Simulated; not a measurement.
# IrPb2: one candidate structure

Where does IrPb2 go from the start given, CaC2 type (I4/mmm, No. 139)?

Method: DFT PBE, scalar-relativistic, plane waves, PAW.

1 further run of the same task is left out (it didn't finish).

## Step 1: The starting structure

Symmetry: I4/mmm, No. 139, tetragonal system. The conventional cell has a = 4.586 Å, b = 4.586 Å, c = 7.522 Å, α = 90.00°, β = 90.00°, γ = 90.00°. Ir (site symmetry 4/mmm) has 10 Pb at 3.06 to 3.32 Å as nearest neighbours. Around Pb (site symmetry 4mm) lie 1 Pb at 1.40 Å.

Structure file:

```
Ir Pb
1.0
    -2.29312    2.29312    3.76095
     2.29312   -2.29312    3.76095
     2.29312    2.29312   -3.76095
Ir Pb
1 2
Cartesian
  0.0000 0.0000 0.0000
  0.0000 0.0000 4.4605
  0.0000 0.0000 3.0614
```

## Step 2: Probe: one point at the start

Contents of input.yaml:

```yaml
crystal:
  lattice:
    - [-2.2931168021, 2.2931168021, 3.7609473515]
    - [2.2931168021, -2.2931168021, 3.7609473515]
    - [2.2931168021, 2.2931168021, -3.7609473515]
  atoms:
    - { symbol: Ir, position: [0.0, 0.0, 0.0] }
    - { symbol: Pb, position: [0.593, 0.593, 0.0] }
    - { symbol: Pb, position: [0.407, 0.407, 0.0] }
basis:
  ecutwfc: 420
kpoints:
  mp_grid: { grid: [6, 6, 6] }
hamiltonian:
  xc: pbe
scf:
  occupations: { method: gaussian, width: 0.1 }
  lower_state_search: "off"
output:
  forces: true
  stress: true
  eigenvalues: true
```

Started as:

```bash
$ dft run input.yaml --threads 1 --pin off --max-ram 2560MiB --backend cpu --events-out ev --progress --plain --runs-dir out
```

The log of the run:

```text
[... 34 lines left out ...]
SCF 1 converged in 9 iterations: F = -35679.579302 eV  dr2 = 3.46e-8
SCF converged after 9 iterations
Free energy (F): -35679.579302 eV
Harris-Foulkes:  -35679.579302 eV  (|F-HF|=2.13e-8)
Internal energy: -35679.567224 eV  (E = F + TS)
E sigma→0 (E₀):  -35679.573263 eV
Entropy (-TS):   -0.012078 eV (-4.026 meV/atom)
Fermi energy:    12.117345 eV
--- Per-component energies (eV) ---
  E_band       = -418.312466
  E_kinetic    = 1243.215143
  E_local      = -4825.315618  (includes V_loc(G=0)·N_el)
  E_nonlocal   = 836.067783
  E_hartree    = 1923.994514
  E_xc         = -710.472599
  E_vxc        = -564.355350  (∫ρ·V_xc dr)
  E_paw        = -30076.888991  (= ΣΔE_a)
  E_vpaw       = -955.921206  (= ΣTr[D̂ρ^β])
  E_aug_tail   = 0.000158  (compensation charges beyond the density's cutoff)
  E_ewald      = -4070.167614
  E_smearing   = -0.012078  (= −TS)
  E_closure    = 0.000000  (closes the sum)
  Σ components = -35679.579302   (vs F -35679.579302, Δ=0.00e0)
--- Forces (eV/Å), atoms counted from 1 ---
  atom   1  Ir    -0.00000000     0.00000000     0.00000000
  atom   2  Pb     0.00000000    -0.00000000   230.11574573
  atom   3  Pb     0.00000000    -0.00000000  -230.11574573
  max |Σ_I F_I| component: 5.68e-14 eV/Å
--- Stress (GPa, compression-positive) ---
      -11.278214       0.000000       0.000000
        0.000000     -11.278214       0.000000
        0.000000      -0.000000     635.383879
  P = ⅓ Tr σ = 204.2758 GPa (2042.758 kbar)
--- Band table (eV; the first three rows and the last of 30) ---
  k-point 0: bands = ["-78.4716", "-35.3912", "-35.3912", "-35.3813", "-18.1810", "-18.1810", "-17.1187", "-10.5131", "-10.5099", "-6.3189", "-6.2773", "-5.1537", "-3.6030", "-3.6030", "-0.4350", "9.1819", "9.5455", "10.8071", "10.8071", "10.8500", "10.8500", "10.8514", "11.0183", "11.7095", "16.6720", "17.2158", "17.2158"]
  k-point 1: bands = ["-78.4716", "-35.3913", "-35.3913", "-35.3813", "-18.1821", "-18.1811", "-17.1181", "-10.5109", "-10.5060", "-6.3135", "-6.2828", "-5.1496", "-3.6080", "-3.5833", "-0.2298", "8.4906", "8.6507", "9.9259", "10.0217", "10.6439", "11.2909", "11.2936", "11.5669", "14.2435", "16.2837", "16.2839", "16.3884"]
  k-point 2: bands = ["-78.4716", "-35.3915", "-35.3914", "-35.3813", "-18.1854", "-18.1798", "-17.1136", "-10.5101", "-10.4983", "-6.3026", "-6.2931", "-5.1401", "-3.6171", "-3.5436", "0.1683", "7.5734", "8.0387", "9.5254", "10.1645", "10.3281", "11.4076", "11.4398", "11.6749", "12.6284", "15.6937", "16.6880", "17.3222"]
  k-point 29: bands = ["-78.4716", "-35.3912", "-35.3912", "-35.3815", "-18.1855", "-18.1855", "-17.1247", "-10.5214", "-10.4948", "-6.3092", "-6.2985", "-5.1829", "-3.5305", "-3.5305", "0.2349", "6.1638", "9.5385", "9.5385", "10.2537", "10.6147", "11.0949", "11.3736", "11.3736", "11.7946", "17.6727", "18.3226", "20.0784"]
```

Wall time 7.3 s (1 thread of Arm Neoverse V2, shared host); peak memory 0.37 GiB.

From the probe: pressure 204.3 GPa, largest force 230.12 eV/Å, gap on this mesh none (metal). Stress or forces are large, so a loose relaxation on a coarse mesh comes first.

## Step 3: Rough relaxation on the coarse mesh

input.yaml, as its differences from that of step 2:

```diff
@@ -22 +22,6 @@
   eigenvalues: true
+relax:
+  adjacent_minimum: "off"
+  f_tol: 0.04
+  max_steps: 70
+  cell: { stress_tol: 0.4 }
```

Started as:

```bash
$ dft run input.yaml --threads 1 --pin off --max-ram 2560MiB --backend cpu --events-out ev --progress --plain --runs-dir out
```

The log of the run:

```text
Warning: RAYON_NUM_THREADS=1 ignored (pool sized by the plan → 1); use --threads N
Engine: dft, aarch64-unknown-linux-gnu
Pseudopotentials: kind: paw
Pseudopotential: Ir, paw, valence charge 17, recommended cutoff 420 eV (normal), Ir.paw
Pseudopotential: Pb, paw, valence charge 14, recommended cutoff 420 eV (normal), Pb.paw
Functional definition: PBE
  parameter kappa = 0.804
  parameter beta = 0.06672455060314922
  exchange = pbe_x(kappa = kappa, mu = beta*pi^2/3)
  correlation = pbe_c(beta = beta)
Crystal: 3 atoms, lattice volume = 79.106 Å³
Basis set: ecut = 420 eV, 1565 PW (Γ), exchange–correlation on 72×72×72 points (8 copies of the dense FFT grid, shifted against one another)
Bands: 27, of which v1, the nominal top of the filled ones, is band 23 counted from 1 (22 counted from 0)
Symmetry: 16 space group operations
Space group: I4/mmm (ITA 139), of the structure as read, at distance tolerance 4.3e-5 Å
k-points: 30 of 216
Non-local potential: Ir, projectors of the file, l = 0: 3, l = 1: 2, l = 2: 2, l = 3: 1
Non-local potential: Pb, projectors of the file, l = 0: 2, l = 1: 2, l = 2: 2, l = 3: 2
PAW form: soft (Blöchl's): semilocal exchange-correlation on the pseudo side does not see the compensation charge
PAW one-centre angular grid: Ir, 590 points (default); XC on 64 Gauss nodes
PAW one-centre angular grid: Pb, 590 points (default); XC on 64 Gauss nodes
Initial density: superposition of atomic densities (neutral atoms: chi_scale 0, normalization atom), corrected by the library's trained network
Initial wavefunctions: pseudopotential atomic-orbital guess
Functional: x = pbe(κ = 0.804, μ = 0.2195149727645171), c = pbe(β = 0.06672455060314922)
SCF iter   1: F=—  HF=-35683.089155 eV  |F-HF|=—  |Δ(HF+E_count)|=         —  Δρ=1.24e-1  dr2=1.58e1  ethr=1.77e-3  ⟨swp⟩=20.6  Hψ=8734  notcnv=0
preconditioner: auto → LDOS  [insulator: Δε(μ)=0.184 eV  Ē_g=14.469 eV  σ=0.100 eV  W_gap=0.67  n_scr=14 (ndim 8)  ℏωp=23.2 eV  f_vac=0.026  D(μ)=1.27/eV (n_scr^D=10)  ε∞_Penn≈3.6  β→1.0]
SCF iter   2: F=—  HF=-35682.542004 eV  |F-HF|=—  |Δ(HF+E_count)|=   5.47e-1  Δρ=1.01e-1  dr2=1.18e1  ethr=1.77e-3  ⟨swp⟩=9.4  Hψ=3894  notcnv=0  defer=15
SCF iter   3: F=—  HF=-35679.630000 eV  |F-HF|=—  |Δ(HF+E_count)|=    2.91e0  Δρ=1.81e-2  dr2=4.38e-1  ethr=1.77e-3  ⟨swp⟩=7.3  Hψ=3091  notcnv=0  defer=8
SCF iter   4: F=—  HF=-35679.577416 eV  |F-HF|=—  |Δ(HF+E_count)|=   5.26e-2  Δρ=3.71e-3  dr2=9.33e-3  ethr=9.73e-4  ⟨swp⟩=4.4  Hψ=1951  notcnv=0  defer=7
SCF iter   5: F=—  HF=-35679.579067 eV  |F-HF|=—  |Δ(HF+E_count)|=   1.65e-3  Δρ=9.37e-4  dr2=6.29e-4  ethr=2.07e-5  ⟨swp⟩=3.6  Hψ=2028  notcnv=0  defer=7
SCF iter   6: F=—  HF=-35679.579314 eV  |F-HF|=—  |Δ(HF+E_count)|=   2.47e-4  Δρ=2.35e-4  dr2=2.76e-5  ethr=1.40e-6  ⟨swp⟩=4.1  Hψ=1905  notcnv=0  defer=7
SCF iter   7: F=—  HF=-35679.579302 eV  |F-HF|=—  |Δ(HF+E_count)|=   1.20e-5  Δρ=5.80e-5  dr2=3.74e-6  ethr=6.12e-8  ⟨swp⟩=4.5  Hψ=2168  notcnv=0  defer=7
SCF iter   8: F=—  HF=-35679.579302 eV  |F-HF|=—  |Δ(HF+E_count)|=   3.29e-7  Δρ=1.61e-5  dr2=2.65e-7  ethr=8.32e-9  ⟨swp⟩=3.3  Hψ=1518  notcnv=0  defer=7
SCF iter   9: F=-35679.579302 eV  HF=-35679.579302 eV  |F-HF|=3.34e-9  |Δ(HF+E_count)|=   2.71e-9  Δρ=4.23e-6  dr2=1.34e-8  ethr=2.22e-10  ⟨swp⟩=20.7  Hψ=7456  notcnv=0
SCF 1 converged in 9 iterations: F = -35679.579302 eV  dr2 = 1.34e-8
relax step   1: F+E_penalty+E_count = -35679.57930236 eV  Δ(F+E_penalty+E_count) = +0.000e0 eV  max|allowed force component| = 2.301e2 eV/Å  Δτ_max = 0.0000 Å  P = +204.276 GPa  Ω = 79.106 Å³  (9 SCF iters, dr2 threshold 1.00e-7 eV, accepted)
[... from here on, the SCF cycles and remarks between the steps are left out ...]
relax step   2: F+E_penalty+E_count = -35730.23527317 eV  Δ(F+E_penalty+E_count) = -5.066e1 eV  max|allowed force component| = 5.770e1 eV/Å  Δτ_max = 0.1960 Å  P = +58.802 GPa  Ω = 80.186 Å³  energy of the carried Pulay correction = -1.440e-2 eV  (8 SCF iters, dr2 threshold 3.00e-7 eV, accepted)
relax step   3: F+E_penalty+E_count = -35737.53438452 eV  Δ(F+E_penalty+E_count) = -7.299e0 eV  max|allowed force component| = 3.267e1 eV/Å  Δτ_max = 0.0396 Å  P = +31.400 GPa  Ω = 81.375 Å³  energy of the carried Pulay correction = -3.004e-2 eV  (6 SCF iters, dr2 threshold 3.00e-7 eV, accepted)
relax step   4: F+E_penalty+E_count = -35743.05808844 eV  Δ(F+E_penalty+E_count) = -5.524e0 eV  max|allowed force component| = 1.373e1 eV/Å  Δτ_max = 0.0773 Å  P = +12.913 GPa  Ω = 77.378 Å³  energy of the carried Pulay correction = +2.347e-2 eV  (7 SCF iters, dr2 threshold 3.00e-7 eV, accepted)
relax step   5: F+E_penalty+E_count = -35745.25392620 eV  Δ(F+E_penalty+E_count) = -2.196e0 eV  max|allowed force component| = 6.110e0 eV/Å  Δτ_max = 0.0648 Å  P = +8.489 GPa  Ω = 71.702 Å³  energy of the carried Pulay correction = +1.043e-1 eV  (7 SCF iters, dr2 threshold 3.00e-7 eV, accepted)
relax step   6: F+E_penalty+E_count = -35746.16272249 eV  Δ(F+E_penalty+E_count) = -9.088e-1 eV  max|allowed force component| = 2.648e0 eV/Å  Δτ_max = 0.0494 Å  P = +8.126 GPa  Ω = 67.809 Å³  energy of the carried Pulay correction = +1.634e-1 eV  (6 SCF iters, dr2 threshold 3.00e-7 eV, accepted)
relax step   7: F+E_penalty+E_count = -35746.48256768 eV  Δ(F+E_penalty+E_count) = -3.198e-1 eV  max|allowed force component| = 6.842e-1 eV/Å  Δτ_max = 0.0335 Å  P = +8.210 GPa  Ω = 65.755 Å³  energy of the carried Pulay correction = +1.959e-1 eV  (6 SCF iters, dr2 threshold 3.00e-7 eV, accepted)
relax step   8: F+E_penalty+E_count = -35746.51577522 eV  Δ(F+E_penalty+E_count) = -3.321e-2 eV  max|allowed force component| = 8.762e-2 eV/Å  Δτ_max = 0.0462 Å  P = +1.594 GPa  Ω = 70.086 Å³  energy of the carried Pulay correction = +1.285e-1 eV  (6 SCF iters, dr2 threshold 3.00e-7 eV, accepted)
relax step   9: F+E_penalty+E_count = -35746.54454458 eV  Δ(F+E_penalty+E_count) = -2.877e-2 eV  max|allowed force component| = 1.569e-1 eV/Å  Δτ_max = 0.0175 Å  P = +0.729 GPa  Ω = 70.061 Å³  energy of the carried Pulay correction = +1.289e-1 eV  (6 SCF iters, dr2 threshold 3.00e-7 eV, accepted)
relax step  10: F+E_penalty+E_count = -35746.54978644 eV  Δ(F+E_penalty+E_count) = -5.242e-3 eV  max|allowed force component| = 3.213e-2 eV/Å  Δτ_max = 0.0193 Å  P = +0.116 GPa  Ω = 70.201 Å³  energy of the carried Pulay correction = +1.268e-1 eV  (6 SCF iters, dr2 threshold 3.00e-7 eV, accepted)
relax step  11: F+E_penalty+E_count = -35746.63953632 eV  Δ(F+E_penalty+E_count) = -8.975e-2 eV  max|allowed force component| = 3.722e-2 eV/Å  Δτ_max = 0.0000 Å  P = -0.395 GPa  Ω = 70.201 Å³  stress off target by 3.00e0 GPa  SCF on the basis re-selected at this cell (its energy is not comparable with the rows above)  (6 SCF iters)
relax step  12: F+E_penalty+E_count = -35746.74240660 eV  Δ(F+E_penalty+E_count) = -1.029e-1 eV  max|allowed force component| = 1.064e-1 eV/Å  Δτ_max = 0.0430 Å  P = +2.257 GPa  Ω = 68.637 Å³  energy of the carried Pulay correction = +3.037e-4 eV  (6 SCF iters, dr2 threshold 3.00e-7 eV, accepted)
relax step  13: F+E_penalty+E_count = -35746.85280479 eV  Δ(F+E_penalty+E_count) = -1.104e-1 eV  max|allowed force component| = 1.355e-1 eV/Å  Δτ_max = 0.0270 Å  P = +2.414 GPa  Ω = 68.919 Å³  energy of the carried Pulay correction = +2.504e-4 eV  (6 SCF iters, dr2 threshold 3.00e-7 eV, accepted)
relax step  14: F+E_penalty+E_count = -35746.96530059 eV  Δ(F+E_penalty+E_count) = -1.125e-1 eV  max|allowed force component| = 3.088e-1 eV/Å  Δτ_max = 0.0248 Å  P = +4.089 GPa  Ω = 68.179 Å³  energy of the carried Pulay correction = +3.946e-4 eV  (6 SCF iters, dr2 threshold 3.00e-7 eV, accepted)
relax step  15: F+E_penalty+E_count = -35747.08145695 eV  Δ(F+E_penalty+E_count) = -1.162e-1 eV  max|allowed force component| = 2.006e-2 eV/Å  Δτ_max = 0.0002 Å  P = +2.125 GPa  Ω = 69.192 Å³  energy of the carried Pulay correction = +1.999e-4 eV  (6 SCF iters, dr2 threshold 3.00e-7 eV, accepted)
relax step  16: F+E_penalty+E_count = -35747.16092536 eV  Δ(F+E_penalty+E_count) = -7.947e-2 eV  max|allowed force component| = 1.015e-1 eV/Å  Δτ_max = 0.0053 Å  P = +2.610 GPa  Ω = 68.580 Å³  energy of the carried Pulay correction = +3.193e-4 eV  (6 SCF iters, dr2 threshold 3.00e-7 eV, accepted)
relax step  17: F+E_penalty+E_count = -35747.16374648 eV  Δ(F+E_penalty+E_count) = -2.821e-3 eV  max|allowed force component| = 6.809e-1 eV/Å  Δτ_max = 0.0613 Å  P = +0.930 GPa  Ω = 71.597 Å³  energy of the carried Pulay correction = -2.630e-4 eV  (6 SCF iters, dr2 threshold 3.00e-7 eV, accepted)
relax step  18: F+E_penalty+E_count = -35747.20670642 eV  Δ(F+E_penalty+E_count) = -4.296e-2 eV  max|allowed force component| = 5.028e-3 eV/Å  Δτ_max = 0.0356 Å  P = -0.344 GPa  Ω = 70.666 Å³  energy of the carried Pulay correction = -8.241e-5 eV  (6 SCF iters, dr2 threshold 3.00e-7 eV, accepted)
relax step  19: F+E_penalty+E_count = -35747.20772884 eV  Δ(F+E_penalty+E_count) = -1.022e-3 eV  max|allowed force component| = 6.943e-3 eV/Å  Δτ_max = 0.0025 Å  P = +0.045 GPa  Ω = 70.430 Å³  energy of the carried Pulay correction = -3.714e-5 eV  (6 SCF iters, dr2 threshold 3.00e-7 eV, accepted)
relax step  20: F+E_penalty+E_count = -35747.28158700 eV  Δ(F+E_penalty+E_count) = -7.386e-2 eV  max|allowed force component| = 7.049e-3 eV/Å  Δτ_max = 0.0000 Å  P = +1.660 GPa  Ω = 70.430 Å³  stress off target by 4.54e0 GPa  SCF on the basis re-selected at this cell (its energy is not comparable with the rows above)  (6 SCF iters)
relax step  21: F+E_penalty+E_count = -35747.32845883 eV  Δ(F+E_penalty+E_count) = -4.687e-2 eV  max|allowed force component| = 9.989e-3 eV/Å  Δτ_max = 0.0105 Å  P = +1.254 GPa  Ω = 71.122 Å³  energy of the carried Pulay correction = -1.285e-4 eV  (6 SCF iters, dr2 threshold 3.00e-7 eV, accepted)
relax step  22: F+E_penalty+E_count = -35747.35987883 eV  Δ(F+E_penalty+E_count) = -3.142e-2 eV  max|allowed force component| = 3.454e-2 eV/Å  Δτ_max = 0.0154 Å  P = +0.929 GPa  Ω = 72.102 Å³  energy of the carried Pulay correction = -3.276e-4 eV  (6 SCF iters, dr2 threshold 3.00e-7 eV, accepted)
relax step  23: F+E_penalty+E_count = -35747.37326398 eV  Δ(F+E_penalty+E_count) = -1.339e-2 eV  max|allowed force component| = 4.956e-2 eV/Å  Δτ_max = 0.0110 Å  P = +0.344 GPa  Ω = 73.157 Å³  energy of the carried Pulay correction = -5.636e-4 eV  (6 SCF iters, dr2 threshold 3.00e-7 eV, accepted)
relax step  24: F+E_penalty+E_count = -35747.37668704 eV  Δ(F+E_penalty+E_count) = -3.423e-3 eV  max|allowed force component| = 1.914e-2 eV/Å  Δτ_max = 0.0069 Å  P = -0.058 GPa  Ω = 73.930 Å³  energy of the carried Pulay correction = -7.422e-4 eV  (6 SCF iters, dr2 threshold 3.00e-7 eV, accepted)
relax step  25: F+E_penalty+E_count = -35747.37906804 eV  Δ(F+E_penalty+E_count) = -2.381e-3 eV  max|allowed force component| = 1.954e-2 eV/Å  Δτ_max = 0.0000 Å  P = +0.011 GPa  Ω = 73.930 Å³  stress off target by 1.13e-2 GPa  SCF on the basis re-selected at this cell (its energy is not comparable with the rows above)  (6 SCF iters)
basis re-selected at this cell: Δ(F+E_penalty+E_count) = -2.381e-3 eV, ΔP = +0.069 GPa vs the last step (what re-selecting the basis moved, of the pressure what is left beyond the Pulay correction that the steps carried, after the strain that the cell walked since its last selection, with what the two solves' SCF thresholds leave and, on support functions, any second-order correction that the steps lacked; it is no measure of the basis error at this ecutwfc). The dense FFT grid was sized anew with the basis: this SCF ran on 48×48×48 points, the steps before it on 45×45×45, so part of this shift can come from that change (see relax.cell in the input reference). This SCF's stress stands 1.13e-2 GPa from its target on what of the cell is left free (relax.cell.stress_tol is 4.00e-1 GPa) and its largest allowed force component is 1.95e-2 eV/Å (relax.f_tol is 4.00e-2 eV/Å): within both
SCF converged after 6 iterations
Free energy (F): -35747.379068 eV
Harris-Foulkes:  -35747.379068 eV  (|F-HF|=7.28e-12)
Internal energy: -35747.362245 eV  (E = F + TS)
E sigma→0 (E₀):  -35747.370657 eV
Entropy (-TS):   -0.016823 eV (-5.608 meV/atom)
Fermi energy:    13.582215 eV
--- Per-component energies (eV) ---
  E_band       = -262.459314
  E_kinetic    = 1204.405030
  E_local      = -4121.138045  (includes V_loc(G=0)·N_el)
  E_nonlocal   = 774.634594
  E_hartree    = 1675.466046
  E_xc         = -708.327022
  E_vxc        = -563.659125  (∫ρ·V_xc dr)
  E_paw        = -30038.504903  (= ΣΔE_a)
  E_vpaw       = -907.634272  (= ΣTr[D̂ρ^β])
  E_aug_tail   = 0.000175  (compensation charges beyond the density's cutoff)
  E_ewald      = -4533.898120
  E_smearing   = -0.016823  (= −TS)
  E_closure    = 0.000000  (closes the sum)
  Σ components = -35747.379068   (vs F -35747.379068, Δ=0.00e0)
--- Forces (eV/Å), atoms counted from 1 ---
  atom   1  Ir     0.00000000     0.00000000     0.00000000
  atom   2  Pb     0.00000000     0.00000000     0.01954267
  atom   3  Pb     0.00000000     0.00000000    -0.01954267
  max |Σ_I F_I| component: 3.47e-18 eV/Å
--- Stress (GPa, compression-positive) ---
        0.011310       0.000000       0.000000
        0.000000       0.011310      -0.000000
        0.000000       0.000000       0.009816
  P = ⅓ Tr σ = 0.0108 GPa (0.108 kbar)
--- Band table (eV; the first three rows and the last of 30) ---
  k-point 0: bands = ["-77.8683", "-34.8098", "-34.8098", "-34.7240", "-3.4769", "-3.4744", "-3.3188", "-3.2072", "-3.1022", "-3.1022", "-3.0850", "-3.0850", "-3.0690", "-3.0487", "1.9479", "4.4942", "8.0867", "10.3707", "11.7354", "11.7354", "12.1089", "12.5529", "17.1295", "17.8412", "17.8412", "19.4222", "19.4222"]
[... 3 lines left out ...]
--- Relaxed structure (22 steps of the walk, 22 accepted, 3 SCFs on fresh bases) ---
  F+E_penalty+E_count = -35747.37906804 eV   max|allowed force component| = 1.954e-2 eV/Å   (the final SCF, on the basis selected at the relaxed cell)
  cell:  # Å, volume = 73.9303 Å³
    - [-1.6771903316080328, 1.6771903316080328, 6.570488596529421]
    - [1.6771903316080328, -1.6771903316080328, 6.570488596529421]
    - [1.6771903316080328, 1.6771903316080328, -6.570488596529421]
  atoms:
    - { symbol: Ir, position: [2.3014274156812655e-18, 2.301427415681264e-18, -1.5950982457408967e-33] }
    - { symbol: Pb, position: [0.6332789864480377, 0.6332789864480377, 1.1704096030780604e-33] }
    - { symbol: Pb, position: [0.36672101355196207, 0.36672101355196207, 1.0802472898475418e-33] }
```

It took 1.8 min on 1 thread of Arm Neoverse V2, shared host; peak memory 0.44 GiB.

Relaxation path:

```
step  energy from step 1 (eV/cell)  largest force component (eV/Å)  pressure (GPa)  volume (Å³)
   1                        0.0000                        230.1159          204.28        79.11
   2                      -50.6560                         57.7034           58.80        80.19
   3                      -57.9551                         32.6746           31.40        81.37
   4                      -63.4788                         13.7298           12.91        77.38
   5                      -65.6746                          6.1101            8.49        71.70
   6                      -66.5834                          2.6480            8.13        67.81
   7                      -66.9033                          0.6842            8.21        65.76
   8                      -66.9365                          0.0876            1.59        70.09
   9                      -66.9652                          0.1569            0.73        70.06
  10                      -66.9705                          0.0321            0.12        70.20
  11                      -67.0602                          0.0372           -0.40        70.20
  12                      -67.1631                          0.1064            2.26        68.64
  13                      -67.2735                          0.1355            2.41        68.92
  14                      -67.3860                          0.3088            4.09        68.18
  15                      -67.5022                          0.0201            2.12        69.19
  16                      -67.5816                          0.1015            2.61        68.58
  17                      -67.5844                          0.6809            0.93        71.60
  18                      -67.6274                          0.0050           -0.34        70.67
  19                      -67.6284                          0.0069            0.04        70.43
  20                      -67.7023                          0.0070            1.66        70.43
  21                      -67.7492                          0.0100            1.25        71.12
  22                      -67.7806                          0.0345            0.93        72.10
  23                      -67.7940                          0.0496            0.34        73.16
  24                      -67.7974                          0.0191           -0.06        73.93
  25                      -67.7998                          0.0195            0.01        73.93
```

Step 1 is the start. Steps 11, 20, 25 each repeat the geometry before them on a plane-wave basis chosen anew, so the energy can jump there without any move.

Lengths and angles in the start's conventional setting:

|  | before | after | change |
| --- | --- | --- | --- |
| a (Å) | 4.586 | 3.354 | -26.9 % |
| b (Å) | 4.586 | 3.354 | -26.9 % |
| c (Å) | 7.522 | 13.141 | +74.7 % |
| volume (Å³/atom) | 26.37 | 24.64 | -6.5 % |
| shortest distance (Å) | 1.399 | 2.948 | +110.7 % |
| space group (0.01 Å) | I4/mmm | I4/mmm | same |

The run keeps the 16 symmetry operations of the start, so it could not have lowered the symmetry.

(Continued in part 2 of 2.)
